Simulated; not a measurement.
This script for a polarisability from point charges of CH2NOSb, SMILES [OH][Sb]1[CH]=[N]1 with the Python package of the program (0.2.0) holds a mistake.

Script `field.py`:
```python
"""Dipole of CH2NOSb in the field of point charges."""

import logging
import sys

import dft as az
import numpy as np

logging.basicConfig(stream=sys.stdout, format="%(levelname)s:%(name)s:%(message)s")
log = logging.getLogger("ch2nosb")
log.setLevel(logging.INFO)

geometry_ang = [
    ("O", [-1.3097, 0.1716, -1.019]),
    ("Sb", [0.5143, -0.5471, -1.0559]),
    ("C", [0.6986, -0.1297, 0.8772]),
    ("N", [0.3395, -1.3988, 0.7039]),
    ("H", [-1.2298, 1.1866, -1.1466]),
    ("H", [2.55288, 1.6429, 3.98144]),
]
ch2nosb = az.Crystal.molecule()
for symbol, xyz in geometry_ang:
    ch2nosb = ch2nosb.atom(symbol, xyz)

setup = (
    ch2nosb.calculation()
    .basis(gaussian="def2-SVPD")
    .functional("hf")
    .forces()
)
# charges +q and -q at -R and +R make a nearly even field 2 k q / R^2 at the centre
centre = np.mean([site.position_ang for site in ch2nosb.cartesian_sites], axis=0)
field = 2 * 14.399645 * 2.0 / 30.0 ** 2


def dipole(axis, sign):
    arm = 30.0 * np.eye(3)[axis]
    pair = [{"charge": sign * 2.0, "position_ang": (centre - arm).tolist()}, {"charge": -sign * 2.0, "position_ang": (centre + arm).tolist()}]
    deck = setup.input().set(az.key.basis.gaussian.point_charges, pair)
    return np.array(az.Session.from_dict(deck).plan().execute().report["charge_distribution"]["dipole_moment_e_ang"])


log.info(f"field {field:.4f} V/A")
alpha = np.array([(dipole(axis, 1) - dipole(axis, -1)) / (2 * field) * 14.399645 for axis in range(3)])
log.info("polarisability tensor (A^3)")
print(np.array2string(alpha, precision=3, suppress_small=True))
log.info(f"mean {np.trace(alpha) / 3:.3f} A^3 = {np.trace(alpha) / 3 / 0.14818471:.2f} bohr^3")
```

`python field.py` gives:
```text
INFO:ch2nosb:field 0.0640 V/A
INFO:ch2nosb:polarisability tensor (A^3)
[[16.12   7.525 16.393]
 [ 7.538 16.258 15.939]
 [16.745 16.284 43.659]]
INFO:ch2nosb:mean 25.345 A^3 = 171.04 bohr^3
```

The script ran to its end, but the result can't be trusted. Why?

The fault: one atom is pulled far from the rest. Mended:

```diff
--- before
+++ after
@@ -18,3 +18,3 @@
     ("H", [-1.2298, 1.1866, -1.1466]),
-    ("H", [2.55288, 1.6429, 3.98144]),
+    ("H", [1.0293, 0.6533, 1.5941]),
 ]
```

With that change:

`python field.py` gives:
```text
INFO:ch2nosb:field 0.0640 V/A
INFO:ch2nosb:polarisability tensor (A^3)
[[ 7.256 -0.229  0.416]
 [-0.227  7.64   0.043]
 [ 0.418  0.052 10.124]]
INFO:ch2nosb:mean 8.340 A^3 = 56.28 bohr^3
```

Notes:
- The geometry is a force-field or estimated start, not a minimum of this method, and the basis set is short of its limit. The field of two point charges is only nearly even.
- def2 sets replace the cores of elements past krypton by effective core potentials.
- The whole script took 19 s on 1 thread of Arm Neoverse V2 (shared host), peak memory 0.3 GiB.

(Lines on the test bed's own set-up are left out of the output.)
